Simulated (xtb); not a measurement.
**CH5FGeSi (SMILES F[SiH]1[CH2][GeH2]1) at GFN1-xTB**

Aim: a geometry optimisation of CH5FGeSi. 

The results are computed with xtb 6.7.1 later snapshot.

7 further runs of the same task are left out: 7 set aside as unsound or not needed.

## (1) The structure to begin with

CH5FGeSi: 9 atoms, total charge 0, spin state singlet. SMILES: `F[SiH]1[CH2][GeH2]1`. The shape comes from GFN2-xTB, which is rough for such elements, and wasn't checked as a minimum. The run starts from this shape.

Bond lengths: F1–Si2 1.607 Å, Si2–C3 1.849 Å, Si2–Ge4 2.343 Å, Si2–H5 1.444 Å, C3–H6 1.082 Å, C3–H7 1.083 Å, Ge4–H8 1.521 Å, Ge4–H9 1.522 Å. Some angles: F1–Si2–C3 117.0°, F1–Si2–Ge4 111.5°, C3–Si2–Ge4 59.5°, F1–Si2–H5 104.7°, C3–Si2–H5 134.3°, Ge4–Si2–H5 121.8°, Si2–C3–H6 116.0°, Si2–C3–H7 115.3°, Si2–Ge4–H8 125.1°, Si2–Ge4–H9 122.0°. A long bond or contact: C3–Ge4 2.125 Å.

## (2) A geometry optimisation at GFN1-xTB

coord reads:

```
$coord
     -1.337434767443     -0.172002871863     -4.441555591537  f
     -0.789338602256      1.321579965257     -1.855881129734  si
      1.834527224525      0.143883747129      0.129313958708  c
     -1.613126911764     -1.206495644267      1.683311340033  ge
     -1.981415636193      3.752429165669     -2.195578297896  h
      2.875898600023      1.560573628238      1.171932553448  h
      3.111131708016     -1.162257155690     -0.793042465460  h
     -0.904498512291     -3.981539561019      1.935948825634  h
     -1.195761999879     -0.256190170716      4.365550806804  h
$end
```

Launch:

```bash
$ xtb coord --opt vtight --gfn1 > out.txt
```

What it wrote:

```text
* xtb version 6.7.1
[...]
[WARNING] Please study the warnings concerning your input carefully
-1- prog_main_parseArguments: The use of '--gfn1' is discouraged, please use '--gfn 1' next time
########################################################################
[...]
          :  # basis functions                  38          :
[...]
          :  # electrons                        24          :
[...]
          :  Hamiltonian                  GFN1-xTB          :
[...]
          :  net charge                          0          :
          :  unpaired electrons                  0          :
[...]
   *** convergence criteria satisfied after 12 iterations ***
[...]
   *** GEOMETRY OPTIMIZATION CONVERGED AFTER 12 ITERATIONS ***
[...]
   *** convergence criteria satisfied after 3 iterations ***
[...]
         ::                     SUMMARY                     ::
         :::::::::::::::::::::::::::::::::::::::::::::::::::::
         :: total energy             -13.490953077557 Eh    ::
         :: gradient norm              0.000059596147 Eh/a0 ::
         :: HOMO-LUMO gap              3.624073027864 eV    ::
         ::.................................................::
         :: SCC energy               -13.586192010861 Eh    ::
         :: -> electrostatic           0.026357683320 Eh    ::
         :: repulsion energy           0.098005251811 Eh    ::
         :: dispersion energy         -0.002766318507 Eh    ::
         :: halogen bond corr.         0.000000000000 Eh    ::
         :: add. restraining           0.000000000000 Eh    ::
         :: total charge              -0.000000000000 e     ::
         :::::::::::::::::::::::::::::::::::::::::::::::::::::
[...]
        12        2.0000           -0.3938791             -10.7180 (HOMO)
        13                         -0.2606969              -7.0939 (LUMO)
[...]
     #   Z sym  total        # sym  WBO       # sym  WBO       # sym  WBO
 ---------------------------------------------------------------------------
     1   9      1.364 --     2      1.301
     2  14      4.509 --     1      1.301     3      1.170     4      0.980
                             5      0.875
     3   6      3.954 --     2      1.170     6      0.917     7      0.913
                             4      0.881
     4  32      3.838 --     2      0.980     9      0.909     8      0.906
                             3      0.881
     5   1      0.998 --     2      0.875
     6   1      0.995 --     3      0.917
     7   1      0.993 --     3      0.913
     8   1      0.998 --     4      0.906
     9   1      0.998 --     4      0.909
 ---------------------------------------------------------------------------
[...]
          | TOTAL ENERGY              -13.490953077557 Eh   |
          | GRADIENT NORM               0.000059596147 Eh/α |
          | HOMO-LUMO GAP               3.624073027864 eV   |
           -------------------------------------------------
[...]
```

Standard error:

```text
normal termination of xtb
```

It took 0.15 s on 1 thread of Arm Neoverse N1, shared host.

Steps, from the record of the run:

```tsv
step	energy from the first frame kept (eV)
0	0.0000
1	-0.1278
2	-0.1391
3	-0.1442
4	-0.1460
5	-0.1465
6	-0.1468
7	-0.1469
8	-0.1469
9	-0.1469
10	-0.1469
11	-0.1470
```

After the run. Bond lengths: F1–Si2 1.581 Å, Si2–C3 1.864 Å, Si2–Ge4 2.305 Å, Si2–H5 1.446 Å, C3–H6 1.093 Å, C3–H7 1.093 Å, Ge4–H8 1.502 Å, Ge4–H9 1.501 Å. Some angles: F1–Si2–C3 117.0°, F1–Si2–Ge4 115.5°, C3–Si2–Ge4 62.7°, F1–Si2–H5 106.5°, C3–Si2–H5 126.7°, Ge4–Si2–H5 123.3°, Si2–C3–H6 122.0°, Si2–C3–H7 122.1°, Si2–Ge4–H8 125.0°, Si2–Ge4–H9 127.3°. A long bond or contact: C3–Ge4 2.200 Å.

## (3) Outcome

At GFN1-xTB:

| quantity | value |
| --- | --- |
| total energy at the end | -13.49095 Eh |
| dipole moment | 1.72 D |
| HOMO energy | -10.72 eV |
| LUMO energy | -7.09 eV |
| HOMO–LUMO gap | 3.62 eV |
| dispersion energy | -7.26 kJ/mol |

At the final geometry: Bond lengths: F1–Si2 1.581 Å, Si2–C3 1.864 Å, Si2–Ge4 2.305 Å, Si2–H5 1.446 Å, C3–H6 1.093 Å, C3–H7 1.093 Å, Ge4–H8 1.502 Å, Ge4–H9 1.501 Å. Some angles: F1–Si2–C3 117.0°, F1–Si2–Ge4 115.5°, C3–Si2–Ge4 62.7°, F1–Si2–H5 106.5°, C3–Si2–H5 126.7°, Ge4–Si2–H5 123.3°, Si2–C3–H6 122.0°, Si2–C3–H7 122.1°, Si2–Ge4–H8 125.0°, Si2–Ge4–H9 127.3°. A long bond or contact: C3–Ge4 2.200 Å. The optimisation took 12 steps and changed the energy by -0.147 eV.
